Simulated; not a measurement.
# Sn2SeS: a single-point run

Aim: a sound single-point run of Sn2SeS. The structure is shown as the input types it. The cell is built on a prototype (ordering on rocksalt) and needn't be the phase found in nature.

Program: an electronic-structure code. Level of theory: density functional or hybrid calculation with the settings of its input, plane waves (as first typed). These are calculated values, not measurements.

7 further runs of the same task are left out: 3 for a known fault of the program, 4 that didn't finish.

### Step 1. The system as given

Symmetry: P4/mmm, No. 123, tetragonal system. The conventional cell has a = 4.174 Å, b = 4.174 Å, c = 5.930 Å, α = 90.00°, β = 90.00°, γ = 90.00°. S (site symmetry 4/mmm) is surrounded by 6 Sn at 2.95 to 2.97 Å. Sn (site symmetry 4/mmm) is surrounded by 4 Se at 2.95 Å and 2 S at 2.97 Å. Se (site symmetry 4/mmm) has 6 Sn at 2.95 to 2.97 Å as nearest neighbours. Around Sn (site symmetry 4/mmm) lie 4 S at 2.95 Å and 2 Se at 2.97 Å.

As a file:

```
CELL_PARAMETERS angstrom
4.17433 0.00000 0.00000
0.00000 4.17433 0.00000
0.00000 0.00000 5.93012
ATOMIC_POSITIONS crystal
S 0.00000 0.00000 0.00000
Sn 0.00000 0.00000 0.50000
Se 0.50000 0.50000 0.50000
Sn 0.50000 0.50000 0.00000
```

### Step 2. The run

input.yaml reads:

```yaml
crystal:
  lattice:
    - [4.1743298384, 0.0, 0.0]
    - [0.0, 4.1743298384, 0.0]
    - [0.0, 0.0, 5.9301221255]
  atoms:
    - { symbol: S, position: [0.0, 0.0, 0.0] }
    - { symbol: Sn, position: [0.0, 0.0, 0.5] }
    - { symbol: Se, position: [0.5, 0.5, 0.5] }
    - { symbol: Sn, position: [0.5, 0.5, 0.0] }
kpoints:
  mp_grid: { grid: [4, 4, 4] }
hamiltonian:
  xc: pbe
scf:
  occupations: { method: fixed }
  n_extra_bands: 5
  convergence: { dr2_threshold: 0.01 }
  max_iter: 62
output:
  forces: true
  stress: true
  eigenvalues: true
```

Started as:

```console
$ dft run input.yaml --threads 4 --pin off --max-ram 3686MiB --backend cpu --events-out ev --progress --plain --runs-dir out
```

Q: Will this input give a usable result? If not, why, and what should change?

The program finished normally, with warnings (force scf threshold loose, stress scf threshold loose). Its log warns: «scf.convergence.dr2_threshold = 1e-2 eV is looser than this run's default, which is 1e-7 eV or tighter. The error in the forces grows as the threshold's square root ...»

The threshold asked is loose, but the program put off the close and ended at dr2 = 9.1e-8, so little accuracy was lost here.

To check: delete scf.convergence.dr2_threshold (the default then holds).

Run times: two timed runs behind this (inputs of 4 atoms) needed 2 s of wall time each, on 4 threads (processor not recorded). Among them: PBE single point, 2 s. The program was a development build.
